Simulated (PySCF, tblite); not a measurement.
# C6H12O2: Lewis adducts, NMR shifts

What do calculations give for the Lewis adducts, NMR shifts of C6H12O2 (`CC(C)(C)COC=O`)?

Computed with tblite 0.8.0 and PySCF 2.14.0 and routines of our own; the level stands in each step. Atoms count from 0.

## 1. The starting structure

20 atoms, charge 0, multiplicity 1; geometry from: start built from the parent or by distance geometry.

## 2. Optimising the geometry with GFN2-xTB

What the job is given:

```
{"job": {"kind": "relax", "xc": "GFN2-xTB", "basis": "xTB"}, "charge": 0, "multiplicity": 1}
C     -1.922100     0.018100    -0.460800
C     -0.536600    -0.102800     0.113700
C     -0.151300     1.176500     0.886700
C     -0.510000    -1.266800     1.114400
C      0.470800    -0.375000    -1.001500
O      1.796500    -0.570100    -0.520200
C      2.705500     0.420000    -0.777300
O      2.516700     1.467600    -1.358800
H     -2.224000    -0.893600    -0.989700
H     -2.000800     0.855400    -1.159200
H     -2.688900     0.202100     0.321600
H     -0.917200     1.401200     1.660400
H     -0.149800     2.040900     0.214900
H      0.815100     1.109900     1.365300
H     -0.751700    -2.211300     0.637400
H     -1.251400    -1.129800     1.952800
H      0.474400    -1.383900     1.614000
H      0.426800     0.422100    -1.760400
H      0.201700    -1.287900    -1.532300
H      3.686000     0.128600    -0.327200
```

Run with:

```bash
$ OMP_NUM_THREADS=1 python redox_run.py task.json out
```

This one command runs all jobs of the session in turn.

Output:

```text
step      E/eV     max force
  0    -737.52859    2.030
  1    -737.67218    1.450
  2    -737.68424    1.471
  3    -737.70242    0.244
  4    -737.70716    0.210
  5    -737.71498    0.329
  6    -737.71812    0.213
  7    -737.71991    0.098
  8    -737.72083    0.094
  9    -737.72157    0.093
 10    -737.72208    0.060
 11    -737.72251    0.062
 12    -737.72290    0.079
 13    -737.72327    0.068
 14    -737.72357    0.037
 15    -737.72382    0.041
 16    -737.72406    0.059
 17    -737.72429    0.061
 18    -737.72446    0.036
 19    -737.72457    0.023
 20    -737.72464    0.021
 21    -737.72470    0.019
 22    -737.72475    0.015
 23    -737.72479    0.017
 24    -737.72483    0.018
 25    -737.72487    0.016
 26    -737.72493    0.019
 27    -737.72502    0.026
 28    -737.72514    0.026
 29    -737.72526    0.025
 30    -737.72534    0.021
 31    -737.72538    0.016
 32    -737.72543    0.017
 33    -737.72548    0.022
 34    -737.72555    0.022
 35    -737.72562    0.016
 36    -737.72567    0.016
 37    -737.72572    0.019
 38    -737.72575    0.018
 39    -737.72579    0.013
 40    -737.72581    0.011
 41    -737.72584    0.012
 42    -737.72586    0.012
 43    -737.72587    0.008
```

Relaxation path: (not every step is listed)

| step | energy from step 0 (eV) | largest force (eV/Å) |
| --- | --- | --- |
| 0 | 0.0000 | 2.0300 |
| 1 | -0.1436 | 1.4496 |
| 2 | -0.1557 | 1.4712 |
| 3 | -0.1738 | 0.2441 |
| 4 | -0.1786 | 0.2100 |
| 5 | -0.1864 | 0.3287 |
| 6 | -0.1895 | 0.2129 |
| 7 | -0.1913 | 0.0975 |
| 8 | -0.1922 | 0.0942 |
| 11 | -0.1939 | 0.0619 |
| 14 | -0.1950 | 0.0371 |
| 17 | -0.1957 | 0.0608 |
| 20 | -0.1961 | 0.0210 |
| 23 | -0.1962 | 0.0169 |
| 26 | -0.1963 | 0.0190 |
| 29 | -0.1967 | 0.0255 |
| 32 | -0.1968 | 0.0169 |
| 35 | -0.1970 | 0.0162 |
| 38 | -0.1972 | 0.0185 |
| 39 | -0.1972 | 0.0134 |
| 40 | -0.1972 | 0.0114 |
| 41 | -0.1972 | 0.0121 |
| 42 | -0.1973 | 0.0121 |
| 43 | -0.1973 | 0.0085 |

Close pairs (by a distance rule), those that changed most:

| bond | before (Å) | after (Å) | change (Å) |
| --- | --- | --- | --- |
| O5–C6 | 1.368 | 1.317 | -0.051 |
| C3–H15 | 1.128 | 1.087 | -0.040 |
| C0–C1 | 1.505 | 1.530 | +0.025 |
| C2–H11 | 1.112 | 1.087 | -0.024 |
| C0–H10 | 1.111 | 1.087 | -0.024 |
| C3–H16 | 1.110 | 1.087 | -0.023 |
| C6–O7 | 1.213 | 1.196 | -0.017 |
| C1–C2 | 1.544 | 1.530 | -0.014 |

The final coordinates are the input of the step that follows.

## 3. Harmonic vibrations with GFN2-xTB

What the job is given:

```
{"job": {"kind": "ir", "xc": "GFN2-xTB", "basis": "xTB"}, "charge": 0, "multiplicity": 1}
C     -1.932782     0.023664    -0.464370
C     -0.537409    -0.110862     0.148413
C     -0.163731     1.183375     0.873428
C     -0.506900    -1.285408     1.127917
C      0.460448    -0.373667    -0.992930
O      1.794678    -0.531423    -0.501066
C      2.662569     0.426524    -0.753546
O      2.483049     1.427947    -1.382013
H     -2.209686    -0.884013    -0.995813
H     -1.967921     0.856473    -1.162714
H     -2.666700     0.199973     0.317855
H     -0.893225     1.402136     1.649566
H     -0.136424     2.019741     0.178519
H      0.814809     1.094948     1.341036
H     -0.807348    -2.205588     0.631688
H     -1.186504    -1.102824     1.956621
H      0.496332    -1.420366     1.524330
H      0.447610     0.454430    -1.708289
H      0.211717    -1.306972    -1.505319
H      3.627121     0.153270    -0.289384
```

Output:

```text
mode    cm-1     km/mol
  1      43.0      2.51
  2      62.5      1.11
  3     177.7      0.79
  4     191.3      2.15
  5     230.4      1.33
  6     235.7      0.57
  7     249.7      5.04
  8     309.6      8.53
  9     338.9      4.76
 10     367.8      9.57
 11     408.4      1.52
 12     421.4      3.90
 13     523.4      7.24
 14     729.8     14.37
 15     796.8      3.59
 16     917.2     13.01
 17     945.8      5.71
 18     951.9      2.12
 19     965.7      5.72
 20     967.4      1.30
 21     970.3      0.31
 22     988.9     16.50
 23    1043.4      1.31
 24    1060.4      4.07
 25    1152.6    221.12
 26    1219.4     35.02
 27    1239.9     10.83
 28    1265.9     17.76
 29    1295.5     20.86
 30    1330.5      9.99
 31    1362.3     28.27
 32    1406.8      7.98
 33    1409.1      7.56
 34    1426.2      3.57
 35    1440.4      0.50
 36    1487.1      0.01
 37    1492.4      0.01
 38    1493.6      0.56
 39    1502.9      3.27
 40    1506.5      4.43
 41    1512.2      6.15
 42    1788.1    514.48
 43    2814.3    106.85
 44    2953.1     12.77
 45    2959.4     25.32
 46    3028.5     10.98
 47    3032.3     15.53
 48    3034.8     30.30
 49    3036.4     13.62
 50    3037.7     28.25
 51    3041.8     38.99
 52    3042.7     48.31
 53    3047.3     59.02
 54    3048.3     33.43
ZPE 450.426  H(298)-E 478.604  G(298)-E 361.662 kJ/mol  S 392.23 J/(mol K)
```

The strongest bands and the atoms that carry them (share of the mass-weighted mode):

| cm⁻¹ | km/mol | atoms |
| --- | --- | --- |
| 1153 | 221.1 | O5 32 %, C6 29 %, H18 15 % |
| 1219 | 35.0 | O5 24 %, H18 20 %, H17 18 %, C1 12 % |
| 1788 | 514.5 | C6 60 %, O7 38 % |
| 2814 | 106.8 | H19 94 % |
| 3042 | 39.0 | H15 30 %, H9 27 %, H16 15 %, H11 11 % |
| 3043 | 48.3 | H12 37 %, H11 25 %, H13 14 % |
| 3047 | 59.0 | H10 61 % |
| 3048 | 33.4 | H16 68 %, H15 18 % |

## 4. Relaxing the molecule at PBE0-D3(BJ)/ma-def2-SVP

Settings changed since step 3:

```diff
@@ -1,2 +1,2 @@
-{"job": {"kind": "ir", "xc": "GFN2-xTB", "basis": "xTB"}, "charge": 0, "multiplicity": 1}
+{"job": {"xc": "PBE0", "basis": "ma-def2-SVP", "d3": "d3bj", "grid": 1, "kind": "geom"}, "charge": 0, "multiplicity": 1}
 C     -1.932782     0.023664    -0.464370
```

Output:

```text
step   0  E = -385.62135603  max force = 0.012784
step   1  E = -385.62298625  max force = 0.004108
step   2  E = -385.62301904  max force = 0.000909
step   3  E = -385.62301940  max force = 0.000661
step   4  E = -385.62301947  max force = 0.000284
optimisation converged
```

It took 88 s on 1 thread of Arm Neoverse V1, shared host; peak memory 0.9 GiB.

Relaxation path:

| step | energy from step 0 (eV) | largest force component (eV/Å) |
| --- | --- | --- |
| 0 | 0.0000 | 0.6574 |
| 1 | -0.0444 | 0.2112 |
| 2 | -0.0453 | 0.0467 |
| 3 | -0.0453 | 0.0340 |
| 4 | -0.0453 | 0.0146 |

Close pairs (by a distance rule), those that changed most:

| bond | before (Å) | after (Å) | change (Å) |
| --- | --- | --- | --- |
| C0–H8 | 1.088 | 1.102 | +0.014 |
| C0–H9 | 1.087 | 1.102 | +0.014 |
| C3–H14 | 1.088 | 1.102 | +0.014 |
| C3–H15 | 1.087 | 1.101 | +0.014 |
| C0–H10 | 1.087 | 1.101 | +0.014 |
| C2–H11 | 1.087 | 1.101 | +0.013 |
| C2–H12 | 1.088 | 1.101 | +0.013 |
| C3–H16 | 1.087 | 1.100 | +0.013 |

The final coordinates are the input of the step that follows.

| at the end point | value |
| --- | --- |
| point group (found at 0.08 Å tolerance) | C1 |
| rotational constants (GHz, main isotopes) | 3.538, 1.285, 1.208 |
| dipole moment (D) | 2.14 |

## 5. Single point (C6H12O2): wB97X-D3(BJ)/ma-def2-SVP

Geometry: PBE0-D3(BJ)/ma-def2-SVP.

What the job is given:

```
{"job": {"kind": "sp", "xc": "wB97X", "basis": "ma-def2-SVP", "d3": "d3bj", "grid": 2}, "charge": 0, "multiplicity": 1}
C     -1.907073     0.040674    -0.524127
C     -0.536020    -0.096503     0.142169
C     -0.169215     1.211834     0.845783
C     -0.558481    -1.246790     1.150685
C      0.471046    -0.398419    -0.969208
O      1.792996    -0.577045    -0.451987
C      2.708070     0.352751    -0.704768
O      2.548397     1.358291    -1.338509
H     -2.188257    -0.878944    -1.061870
H     -1.924172     0.874648    -1.243511
H     -2.683601     0.234981     0.231376
H     -0.914649     1.453333     1.618991
H     -0.127574     2.052647     0.136444
H      0.809695     1.141308     1.343771
H     -0.850537    -2.193685     0.668894
H     -1.280823    -1.042272     1.956005
H      0.430685    -1.392003     1.609172
H      0.484023     0.410223    -1.714817
H      0.214861    -1.345372    -1.468189
H      3.667545     0.054650    -0.234978
```

Output:

```text
coarse grid: 16128 points
cycle   1  E = -385.9940898211  dE =  1.256e+00  |g| = 8.628e-01  |ddm| = 6.323e+00
cycle   2  E = -385.9438685185  dE =  5.022e-02  |g| = 1.080e+00  |ddm| = 2.400e+00
cycle   3  E = -386.1492854993  dE = -2.054e-01  |g| = 1.203e-01  |ddm| = 1.263e+00
cycle   4  E = -386.1514520993  dE = -2.167e-03  |g| = 6.446e-02  |ddm| = 1.852e-01
cycle   5  E = -386.1522295191  dE = -7.774e-04  |g| = 9.399e-03  |ddm| = 9.196e-02
cycle   6  E = -386.1522536208  dE = -2.410e-05  |g| = 3.055e-03  |ddm| = 3.182e-02
cycle   7  E = -386.1522569669  dE = -3.346e-06  |g| = 9.102e-04  |ddm| = 1.152e-02
final grid: 154128 points
cycle   8  E = -386.2185333853  dE = -3.354e-05  |g| = 7.095e-03  |ddm| = 8.693e-02
cycle   9  E = -386.2185330955  dE =  2.898e-07  |g| = 7.600e-03  |ddm| = 2.256e-02
cycle  10  E = -386.2185431325  dE = -1.004e-05  |g| = 4.651e-04  |ddm| = 6.919e-03
cycle  11  E = -386.2185431675  dE = -3.505e-08  |g| = 3.286e-04  |ddm| = 1.256e-03
cycle  12  E = -386.2185431878  dE = -2.028e-08  |g| = 9.233e-05  |ddm| = 7.883e-04
cycle  13  E = -386.2185431897  dE = -1.948e-09  |g| = 1.834e-05  |ddm| = 1.767e-04
converged SCF energy = -386.2185431897
```

Wall time 15 s (1 thread of Arm Neoverse V1, shared host); peak memory 1 GiB.

## 6. Relaxing the molecule with GFN2-xTB

This step treats C6H13O2−, `CC(C)(C)COC[O-]`.

What the job is given:

```
{"job": {"kind": "relax", "xc": "GFN2-xTB", "basis": "xTB"}, "charge": -1, "multiplicity": 1}
C     -1.890800     0.034600    -0.529400
C     -0.546700    -0.087800     0.119200
C     -0.151800     1.204200     0.849000
C     -0.561000    -1.232200     1.130100
C      0.467800    -0.402300    -0.957900
O      1.782000    -0.578800    -0.460800
C      2.708500     0.358600    -0.715800
O      2.559800     1.367300    -1.333500
H     -2.179200    -0.885800    -1.063100
H     -1.933500     0.872000    -1.238200
H     -2.690500     0.231000     0.224500
H     -0.923100     1.446600     1.618900
H     -0.138700     2.055000     0.153000
H      0.817100     1.139400     1.334900
H     -0.858000    -2.176800     0.669400
H     -1.287200    -1.040400     1.977000
H      0.431900    -1.385800     1.612200
H      0.480500     0.398800    -1.718300
H      0.212800    -1.339500    -1.459800
H      3.676900     0.057500    -0.226100
H      2.925000    -0.247100    -1.588500
```

Output:

```text
step      E/eV     max force
  0    -752.94735   10.947
  1    -755.06021    4.956
  2    -755.69334    2.562
  3    -756.07183    1.544
  4    -756.15351    0.986
  5    -756.22348    0.397
  6    -756.23571    0.341
  7    -756.25150    0.323
  8    -756.25947    0.316
  9    -756.26993    0.419
 10    -756.27601    0.337
 11    -756.27973    0.140
 12    -756.28143    0.120
 13    -756.28282    0.127
 14    -756.28467    0.179
 15    -756.28666    0.156
 16    -756.28811    0.070
 17    -756.28906    0.088
 18    -756.28993    0.097
 19    -756.29094    0.097
 20    -756.29207    0.101
 21    -756.29326    0.097
 22    -756.29456    0.100
 23    -756.29587    0.119
 24    -756.29688    0.080
 25    -756.29752    0.050
 26    -756.29796    0.060
 27    -756.29834    0.061
 28    -756.29874    0.058
 29    -756.29916    0.045
 30    -756.29969    0.071
 31    -756.30052    0.102
 32    -756.30183    0.104
 33    -756.30335    0.094
 34    -756.30458    0.096
 35    -756.30576    0.082
 36    -756.30687    0.083
 37    -756.30781    0.080
 38    -756.30869    0.085
 39    -756.30945    0.079
 40    -756.31009    0.052
 41    -756.31067    0.059
 42    -756.31118    0.097
 43    -756.31109    0.150
 44    -756.31208    0.052
 45    -756.31259    0.077
 46    -756.31444    0.054
 47    -756.31505    0.059
 48    -756.31602    0.057
 49    -756.31677    0.053
 50    -756.31729    0.053
 51    -756.31756    0.043
 52    -756.31783    0.036
 53    -756.31810    0.041
 54    -756.31830    0.041
 55    -756.31842    0.031
 56    -756.31853    0.033
 57    -756.31868    0.032
 58    -756.31890    0.043
 59    -756.31915    0.045
 60    -756.31936    0.029
 61    -756.31948    0.029
 62    -756.31956    0.027
 63    -756.31965    0.028
 64    -756.31975    0.032
 65    -756.31988    0.036
 66    -756.32004    0.034
 67    -756.32025    0.041
 68    -756.32050    0.034
 69    -756.32079    0.032
 70    -756.32105    0.127
 71    -756.32130    0.051
 72    -756.32164    0.035
 73    -756.32211    0.040
 74    -756.32229    0.035
 75    -756.32250    0.028
 76    -756.32269    0.030
 77    -756.32290    0.030
 78    -756.32310    0.028
 79    -756.32331    0.029
 80    -756.32357    0.039
 81    -756.32389    0.038
 82    -756.32420    0.039
 83    -756.32448    0.038
 84    -756.32473    0.035
 85    -756.32492    0.034
 86    -756.32504    0.018
 87    -756.32511    0.015
 88    -756.32516    0.016
 89    -756.32521    0.021
 90    -756.32531    0.024
 91    -756.32546    0.023
 92    -756.32566    0.032
 93    -756.32592    0.036
 94    -756.32625    0.034
 95    -756.32661    0.033
 96    -756.32696    0.027
 97    -756.32723    0.044
 98    -756.32740    0.039
 99    -756.32757    0.029
100    -756.32775    0.024
101    -756.32788    0.018
102    -756.32799    0.023
103    -756.32805    0.020
104    -756.32811    0.016
105    -756.32817    0.021
106    -756.32828    0.029
107    -756.32846    0.038
108    -756.32866    0.032
109    -756.32879    0.018
110    -756.32885    0.016
111    -756.32888    0.016
112    -756.32891    0.014
113    -756.32894    0.008
```

The steps of the relaxation: (not every step is listed)

| step | energy from step 0 (eV) | largest force (eV/Å) |
| --- | --- | --- |
| 0 | 0.0000 | 10.9469 |
| 1 | -2.1129 | 4.9558 |
| 2 | -2.7460 | 2.5621 |
| 3 | -3.1245 | 1.5437 |
| 4 | -3.2062 | 0.9862 |
| 5 | -3.2761 | 0.3975 |
| 6 | -3.2884 | 0.3411 |
| 7 | -3.3041 | 0.3235 |
| 8 | -3.3121 | 0.3163 |
| 18 | -3.3426 | 0.0971 |
| 28 | -3.3514 | 0.0579 |
| 38 | -3.3613 | 0.0846 |
| 48 | -3.3687 | 0.0570 |
| 58 | -3.3715 | 0.0433 |
| 68 | -3.3732 | 0.0343 |
| 78 | -3.3757 | 0.0275 |
| 88 | -3.3778 | 0.0158 |
| 98 | -3.3800 | 0.0393 |
| 108 | -3.3813 | 0.0318 |
| 109 | -3.3814 | 0.0183 |
| 110 | -3.3815 | 0.0157 |
| 111 | -3.3815 | 0.0160 |
| 112 | -3.3816 | 0.0136 |
| 113 | -3.3816 | 0.0081 |

Distances of close pairs at the start and the end, largest changes first:

| bond | before (Å) | after (Å) | change (Å) |
| --- | --- | --- | --- |
| O5–C6 | 1.342 | 1.571 | +0.229 |
| C6–O7 | 1.192 | 1.263 | +0.071 |
| C6–H20 | 1.084 | 1.136 | +0.052 |
| C3–H15 | 1.132 | 1.092 | -0.040 |
| C4–O5 | 1.416 | 1.378 | -0.038 |
| C1–C4 | 1.513 | 1.547 | +0.035 |
| C0–C1 | 1.497 | 1.530 | +0.032 |
| C3–H16 | 1.114 | 1.087 | -0.027 |

The next job starts from the end point, and lists it.

## 7. Infrared spectrum with GFN2-xTB

What the job is given:

```
{"job": {"kind": "ir", "xc": "GFN2-xTB", "basis": "xTB"}, "charge": -1, "multiplicity": 1}
C     -1.911651     0.123373    -0.493512
C     -0.550099    -0.132786     0.155277
C     -0.078707     1.122923     0.885272
C     -0.654652    -1.292919     1.147770
C      0.481037    -0.492993    -0.940946
O      1.756223    -0.692842    -0.457005
C      2.769782     0.387958    -0.980425
O      2.294871     1.227578    -1.795785
H     -2.252250    -0.759167    -1.034407
H     -1.840830     0.948852    -1.198684
H     -2.656975     0.372990     0.263184
H     -0.777177     1.408196     1.675058
H      0.026385     1.943899     0.180454
H      0.899069     0.935019     1.319933
H     -1.063433    -2.178012     0.661124
H     -1.293865    -1.032992     1.993512
H      0.341322    -1.532548     1.511235
H      0.544490     0.340698    -1.670311
H      0.132228    -1.401413    -1.469640
H      3.150285     0.794383     0.012012
H      3.585531    -0.301633    -1.367391
```

Output:

```text
mode    cm-1     km/mol
  1      58.5      4.99
  2      63.1      6.65
  3      83.9      4.83
  4     174.5      0.56
  5     207.0      4.25
  6     225.5      0.86
  7     239.0      1.16
  8     250.8      7.40
  9     329.3      1.51
 10     358.6      3.04
 11     407.1      0.88
 12     429.3      1.97
 13     484.2    111.60
 14     554.5    108.14
 15     650.9    141.88
 16     788.0      3.12
 17     931.3     13.51
 18     955.5      1.00
 19     959.5      4.31
 20     963.9      0.82
 21     969.7      0.91
 22    1036.1      9.99
 23    1057.0     45.03
 24    1058.9     16.04
 25    1093.2    156.25
 26    1217.1     35.49
 27    1232.1     20.03
 28    1243.4     12.67
 29    1262.6      4.74
 30    1302.9     43.30
 31    1337.2     89.24
 32    1346.9     27.77
 33    1388.1     10.58
 34    1393.8      5.88
 35    1402.0    159.10
 36    1416.3     53.28
 37    1453.2     33.32
 38    1483.5      1.15
 39    1499.1      0.35
 40    1501.8     10.96
 41    1506.8      1.34
 42    1508.0      1.03
 43    1520.6      3.60
 44    1536.5    199.34
 45    2265.8    528.24
 46    2461.6    434.57
 47    2741.5     56.34
 48    2761.1    178.61
 49    2960.2     37.00
 50    2971.3     53.24
 51    2981.7    199.76
 52    2999.2      0.85
 53    3006.2    132.56
 54    3026.5     29.13
 55    3039.7     21.17
 56    3043.6     34.98
 57    3053.5     22.58
ZPE 467.696  H(298)-E 497.312  G(298)-E 377.309 kJ/mol  S 402.49 J/(mol K)
```

The strongest bands and the atoms that carry them (share of the mass-weighted mode):

| cm⁻¹ | km/mol | atoms |
| --- | --- | --- |
| 651 | 141.9 | C6 50 %, O7 20 %, O5 12 % |
| 1093 | 156.2 | C4 51 %, O5 30 % |
| 1402 | 159.1 | O7 24 %, C6 24 % |
| 1536 | 199.3 | H19 40 %, H20 39 %, C6 17 % |
| 2266 | 528.2 | H19 53 %, H20 40 % |
| 2462 | 434.6 | H20 55 %, H19 43 % |
| 2761 | 178.6 | H18 61 %, H17 35 % |
| 2982 | 199.8 | H10 73 %, H15 12 % |

## 8. Relaxing the molecule at PBE0-D3(BJ)/ma-def2-SVP

This step treats C₆H₁₃O₂−, `CC(C)(C)COC[O-]`.

Settings changed since step 7:

```diff
@@ -1,2 +1,2 @@
-{"job": {"kind": "ir", "xc": "GFN2-xTB", "basis": "xTB"}, "charge": -1, "multiplicity": 1}
+{"job": {"xc": "PBE0", "basis": "ma-def2-SVP", "d3": "d3bj", "grid": 1, "kind": "geom"}, "charge": -1, "multiplicity": 1}
 C     -1.911651     0.123373    -0.493512
```

Output:

```text
step   0  E = -386.21380659  max force = 0.015329
step   1  E = -386.21615679  max force = 0.005518
step   2  E = -386.21615495  max force = 0.001883
step   3  E = -386.21623597  max force = 0.001545
step   4  E = -386.21624620  max force = 0.000608
step   5  E = -386.21625334  max force = 0.000815
step   6  E = -386.21626508  max force = 0.000296
optimisation converged
```

Wall time 2.3 min (1 thread of Arm Neoverse V1, shared host); peak memory 0.94 GiB.

Along the way:

| step | energy from step 0 (eV) | largest force component (eV/Å) |
| --- | --- | --- |
| 0 | 0.0000 | 0.7882 |
| 1 | -0.0640 | 0.2837 |
| 2 | -0.0639 | 0.0968 |
| 3 | -0.0661 | 0.0794 |
| 4 | -0.0664 | 0.0313 |
| 5 | -0.0666 | 0.0419 |
| 6 | -0.0669 | 0.0152 |

Distances of close pairs at the start and the end, largest changes first:

| bond | before (Å) | after (Å) | change (Å) |
| --- | --- | --- | --- |
| C6–O7 | 1.263 | 1.280 | +0.017 |
| C0–H9 | 1.088 | 1.103 | +0.015 |
| C3–H14 | 1.090 | 1.104 | +0.015 |
| C0–H8 | 1.090 | 1.104 | +0.014 |
| C2–H13 | 1.086 | 1.101 | +0.014 |
| C2–H12 | 1.087 | 1.101 | +0.014 |
| C3–H16 | 1.087 | 1.101 | +0.014 |
| C3–H15 | 1.092 | 1.105 | +0.014 |

The next job starts from the end point, and lists it.

| at the end point | value |
| --- | --- |
| point group (found at 0.08 Å tolerance) | C1 |
| rotational constants (GHz, main isotopes) | 3.365, 1.265, 1.182 |

(Continued in part 2 of 3.)
